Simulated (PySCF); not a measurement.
# C2H7GeNSi: a tour of settings, part 2 of 2

PySCF 2.14.0. Atoms count from 0. Earlier steps stand in the parts before.

### Step 6. Indirect couplings: CAM-B3LYP/6-31G

What the job is given:

```
{"job": {"kind": "j", "xc": "CAM-B3LYP", "basis": "6-31G", "scf": {"level_shift": 2.0, "max_cycle": 63}}, "charge": 0, "multiplicity": 1}
N     -2.618323     1.245160     0.259665
Si    -1.967651    -0.324860    -0.028017
C     -0.105522    -0.399085    -0.031587
C      1.106276    -0.412733    -0.027533
Ge     2.996227    -0.455278    -0.024810
H     -2.507077     1.956981    -0.444191
H     -2.515636     1.655095     1.173931
H     -2.445849    -1.160729     1.073399
H     -2.430682    -0.708530    -1.361563
H      3.497376    -0.307479     1.373544
H      3.470376    -1.754449    -0.584596
H      3.521683     0.665222    -0.860139
```

Method: CAM-B3LYP/6-31G indirect spin-spin coupling, non-relativistic, gas phase.

Log:

```text
final grid: 95976 points
cycle   1  E = -2501.0542687319  dE = -4.772e-02  |g| = 6.522e-01  |ddm| = 3.083e+00
cycle   2  E = -2501.1447463577  dE = -9.048e-02  |g| = 3.658e-01  |ddm| = 4.772e-01
cycle   3  E = -2501.1806412700  dE = -3.589e-02  |g| = 2.481e-01  |ddm| = 2.984e-01
cycle   4  E = -2501.1985923075  dE = -1.795e-02  |g| = 1.700e-01  |ddm| = 2.210e-01
cycle   5  E = -2501.2074740326  dE = -8.882e-03  |g| = 1.183e-01  |ddm| = 1.671e-01
cycle   6  E = -2501.2119703126  dE = -4.496e-03  |g| = 8.501e-02  |ddm| = 1.224e-01
cycle   7  E = -2501.2143958782  dE = -2.426e-03  |g| = 6.164e-02  |ddm| = 9.536e-02
cycle   8  E = -2501.2157148910  dE = -1.319e-03  |g| = 4.528e-02  |ddm| = 7.072e-02
cycle   9  E = -2501.2164423315  dE = -7.274e-04  |g| = 3.384e-02  |ddm| = 5.294e-02
cycle  10  E = -2501.2168550586  dE = -4.127e-04  |g| = 2.572e-02  |ddm| = 3.962e-02
cycle  11  E = -2501.2170958730  dE = -2.408e-04  |g| = 1.972e-02  |ddm| = 3.032e-02
cycle  12  E = -2501.2172409973  dE = -1.451e-04  |g| = 1.508e-02  |ddm| = 2.380e-02
cycle  13  E = -2501.2173268716  dE = -8.587e-05  |g| = 1.179e-02  |ddm| = 1.831e-02
cycle  14  E = -2501.2173791167  dE = -5.225e-05  |g| = 9.297e-03  |ddm| = 1.432e-02
cycle  15  E = -2501.2174115763  dE = -3.246e-05  |g| = 7.382e-03  |ddm| = 1.136e-02
cycle  16  E = -2501.2174321119  dE = -2.054e-05  |g| = 5.848e-03  |ddm| = 9.059e-03
cycle  17  E = -2501.2174449598  dE = -1.285e-05  |g| = 4.669e-03  |ddm| = 7.196e-03
cycle  18  E = -2501.2174530920  dE = -8.132e-06  |g| = 3.748e-03  |ddm| = 5.701e-03
cycle  19  E = -2501.2174582941  dE = -5.202e-06  |g| = 3.020e-03  |ddm| = 4.575e-03
cycle  20  E = -2501.2174616665  dE = -3.372e-06  |g| = 2.424e-03  |ddm| = 3.691e-03
cycle  21  E = -2501.2174638220  dE = -2.156e-06  |g| = 1.967e-03  |ddm| = 2.948e-03
cycle  22  E = -2501.2174652189  dE = -1.397e-06  |g| = 1.604e-03  |ddm| = 2.374e-03
cycle  23  E = -2501.2174661364  dE = -9.175e-07  |g| = 1.309e-03  |ddm| = 1.922e-03
cycle  24  E = -2501.2174667418  dE = -6.054e-07  |g| = 1.067e-03  |ddm| = 1.557e-03
cycle  25  E = -2501.2174671390  dE = -3.972e-07  |g| = 8.723e-04  |ddm| = 1.253e-03
cycle  26  E = -2501.2174674024  dE = -2.634e-07  |g| = 7.127e-04  |ddm| = 1.017e-03
cycle  27  E = -2501.2174675765  dE = -1.742e-07  |g| = 5.842e-04  |ddm| = 8.227e-04
cycle  28  E = -2501.2174676922  dE = -1.157e-07  |g| = 4.799e-04  |ddm| = 6.690e-04
cycle  29  E = -2501.2174677696  dE = -7.739e-08  |g| = 3.933e-04  |ddm| = 5.427e-04
cycle  30  E = -2501.2174678209  dE = -5.132e-08  |g| = 3.242e-04  |ddm| = 4.404e-04
cycle  31  E = -2501.2174678552  dE = -3.431e-08  |g| = 2.678e-04  |ddm| = 3.571e-04
cycle  32  E = -2501.2174678784  dE = -2.315e-08  |g| = 2.209e-04  |ddm| = 2.909e-04
cycle  33  E = -2501.2174678940  dE = -1.562e-08  |g| = 1.821e-04  |ddm| = 2.367e-04
cycle  34  E = -2501.2174679045  dE = -1.050e-08  |g| = 1.508e-04  |ddm| = 1.922e-04
cycle  35  E = -2501.2174679116  dE = -7.136e-09  |g| = 1.250e-04  |ddm| = 1.573e-04
cycle  36  E = -2501.2174679165  dE = -4.845e-09  |g| = 1.035e-04  |ddm| = 1.283e-04
cycle  37  E = -2501.2174679198  dE = -3.323e-09  |g| = 8.587e-05  |ddm| = 1.049e-04
cycle  38  E = -2501.2174679220  dE = -2.256e-09  |g| = 7.143e-05  |ddm| = 8.609e-05
cycle  39  E = -2501.2174679236  dE = -1.570e-09  |g| = 5.920e-05  |ddm| = 7.087e-05
cycle  40  E = -2501.2174679247  dE = -1.051e-09  |g| = 4.937e-05  |ddm| = 5.757e-05
cycle  41  E = -2501.2174679254  dE = -7.308e-10  |g| = 4.111e-05  |ddm| = 4.733e-05
cycle  42  E = -2501.2174679259  dE = -5.120e-10  |g| = 3.419e-05  |ddm| = 3.891e-05
cycle  43  E = -2501.2174679263  dE = -3.456e-10  |g| = 2.848e-05  |ddm| = 3.184e-05
level shift removed, Fock matrix diagonalised once more
converged SCF energy = -2501.2174679263

Indirect spin-spin couplings (Hz)
  i      j    bonds     total        FC       PSO       DSO        SD
  0 N    1 Si   1     12.559    14.559    -2.338     0.031     0.307
  0 N    2 C    2     -0.648    -0.647     0.072     0.007    -0.080
  0 N    3 C    3     -0.708    -0.817     0.063     0.013     0.033
  0 N    5 H    1    -73.747   -70.480    -2.663    -0.364    -0.240
  0 N    6 H    1    -73.675   -70.405    -2.665    -0.364    -0.240
  0 N    7 H    2     -6.187    -6.303     0.001     0.095     0.021
  0 N    8 H    2     -6.170    -6.286     0.001     0.095     0.021
  0 N   10 H    5     -0.283    -0.355    -0.011     0.090    -0.006
  1 Si   2 C    1    -56.402   -56.938     1.284    -0.113    -0.634
  1 Si   3 C    2     -4.745    -3.917    -0.484     0.036    -0.380
  1 Si   5 H    2      2.099     0.962     0.826     0.362    -0.051
  1 Si   6 H    2      2.130     0.992     0.828     0.360    -0.051
  1 Si   7 H    1   -223.535  -224.355     1.457    -0.325    -0.311
  1 Si   8 H    1   -223.352  -224.172     1.457    -0.325    -0.312
  1 Si   9 H    4      1.332     1.250    -0.046     0.140    -0.012
  1 Si  10 H    4      1.304     1.222    -0.044     0.140    -0.013
  1 Si  11 H    4      1.155     1.072    -0.047     0.141    -0.012
  2 C    3 C    1    122.043   118.048     3.786     0.209         -
  2 C    5 H    3     -1.960    -1.918     0.031    -0.073         -
  2 C    6 H    3     -1.956    -1.915     0.031    -0.073         -
  2 C    7 H    2     10.715    10.828    -0.043    -0.070         -
  2 C    8 H    2     10.673    10.785    -0.043    -0.069         -
  2 C    9 H    3      5.756     5.988     0.186    -0.418         -
  2 C   10 H    3      5.592     5.826     0.181    -0.415         -
  2 C   11 H    3      5.747     5.979     0.188    -0.420         -
  3 C    5 H    4     -0.421    -0.348     0.004    -0.077         -
  3 C    6 H    4     -0.421    -0.348     0.004    -0.077         -
  3 C    7 H    3      6.047     5.983     0.232    -0.168         -
  3 C    8 H    3      6.045     5.981     0.232    -0.168         -
  3 C    9 H    2      2.196     2.734     0.056    -0.593         -
  3 C   10 H    2      1.919     2.458     0.060    -0.599         -
  3 C   11 H    2      2.239     2.775     0.055    -0.592         -
  5 H    6 H    2    -12.270   -10.284     2.434    -4.421         -
  5 H    7 H    3     10.494    12.921     0.607    -3.035         -
  5 H    8 H    3      0.857     1.241     0.047    -0.431         -
  5 H    9 H    6     -0.485    -0.031     0.101    -0.555         -
  5 H   10 H    6     -0.705    -0.036     0.145    -0.814         -
  6 H    7 H    3      0.866     1.248     0.046    -0.427         -
  6 H    8 H    3     10.479    12.908     0.607    -3.036         -
  6 H    9 H    6     -0.171    -0.027     0.017    -0.160         -
  6 H   10 H    6     -0.777    -0.042     0.162    -0.897         -
  6 H   11 H    6     -0.344    -0.052     0.061    -0.354         -
  7 H    8 H    2      1.767     3.905     0.193    -2.330         -
  7 H    9 H    5      1.072     1.390     0.066    -0.384         -
  7 H   10 H    5     -0.264     0.202     0.099    -0.565         -
  7 H   11 H    5      0.549     1.376     0.177    -1.005         -
  8 H    9 H    5      0.707     1.541     0.179    -1.012         -
  8 H   10 H    5      0.602     0.945     0.072    -0.415         -
  9 H   10 H    2      1.355     5.583     0.597    -4.825         -
  9 H   11 H    2      1.535     5.761     0.596    -4.823         -
 10 H   11 H    2      1.189     5.422     0.598    -4.831         -
```

It took 18 s on 1 thread of Arm Neoverse V2, shared host; peak memory 0.57 GiB.

Despite a large level shift, the SCF converged in 43 cycles.

This basis has no tight s functions, so the Fermi-contact terms are rough.

Key values: J(Si1,H7) -223.4 Hz, J(C2,C3) 122.0 Hz, J(N0,H5) -73.7 Hz (means over like pairs).

### Step 7. Run by run: NMR shifts

Shifts (ppm), means over like atoms, with basis size and wall time:

```csv
run,C2,C3,H7,H9,H5,N0,Si1,functions,time
PBE0/pcSseg-1,123.2,108.1,4.74,3.89,0.45,13.6,-65.2,151,18 s
HF/pcseg-1,127.4,113.1,4.32,3.73,0.69,8.6,-55.5,122,5.1 s
```

### Step 8. Side by side: spin-spin couplings

Couplings (Hz), each a mean over the pairs like the one named, with basis size and wall time:

```csv
run,Si1–H7,C2–C3,N0–H5,Si1–C2,N0–Si1,C2–H7,Si1–C3,functions,time
wB97X-D/def2-TZVP,-179.2,114.9,-65.7,-60.9,14.3,12.3,-16.5,220,49 s
CAM-B3LYP/6-31G,-223.4,122.0,-73.7,-56.4,12.6,10.7,-4.7,81,18 s
```

### Step 9. What came out

What follows sums up all 2 parts.

| quantity | value |
| --- | --- |
| ¹³C shifts against TMS (PBE0/pcSseg-1) | 123.2, 108.1 ppm |
| ¹H shifts against TMS (PBE0/pcSseg-1, means over atoms taken as alike) | 4.74, 3.89, 0.45 ppm |
| ¹⁵N shifts against NH3 (PBE0/pcSseg-1) | 13.6 ppm |
| ²⁹Si shifts against TMS (PBE0/pcSseg-1) | -65.2 ppm |
| ⁷³Ge shifts against GeMe4 (PBE0/pcSseg-1) | -287 ppm |
| potential on the surface of density 0.002 e/bohr³, 1st and 99th percentile | -1.15 V and 1.53 V |
| lowest singlet (PBE0/def2-SVPD) | 5.65 eV (220 nm), f = 0.000 |
| brightest single state of those computed | state 2, 5.81 eV, f = 0.047 |
| lowest triplet | 4.65 eV |
| largest coupling of the table (wB97X-D/def2-TZVP) | ¹J(Si,H) Si1–H7, -179.2 Hz (mean over like pairs) |
| range of the shift of Si1 | -65.2 to -55.5 ppm |
| range of J(Si1,H7), mean over like pairs | -223.4 to -179.2 Hz |

What this shows: Single values in the summary come from the first sound run of each kind (PBE0/pcSseg-1; PBE0/def2-SVPD; wB97X-D/def2-TZVP), which need not be the best level. At PBE0/pcSseg-1: The widest tensor belongs to C2: span 313 ppm, with a paramagnetic part of -203 ppm. By nearest atom (PBE0/pcSseg-1), the HOMO sits on N0 55 %; C2, C3 about 12 % each and the LUMO on C2, C3 about 25 % each; Si1 10 %. The lowest singlet, at 5.65 eV, is HOMO−1→LUMO 0.78, HOMO→LUMO+1 0.10 and is dark; of the 6 states computed, the strongest absorption comes from state 2 at 5.81 eV. The lowest triplet lies 1.00 eV below the lowest singlet (triplets in Tamm-Dancoff, singlets in full TDDFT). Of the pairs tabulated at wB97X-D/def2-TZVP, Si1–H7 (mean over like pairs) couples most strongly (-179.2 Hz; Fermi contact -179.4 Hz). Among the atoms with a shift in every run: Across the 2 runs the shift of Si1 moves most, between -65.2 (PBE0/pcSseg-1) and -55.5 ppm (HF/pcseg-1). The coupling Si1–H7, as a mean over pairs of its kind, runs from -223.4 Hz (CAM-B3LYP/6-31G) to -179.2 Hz (wB97X-D/def2-TZVP). Spin-orbit coupling is left out, which matters for shieldings and couplings at and beside the heavy atoms. Couplings from bases without tight functions are rough.
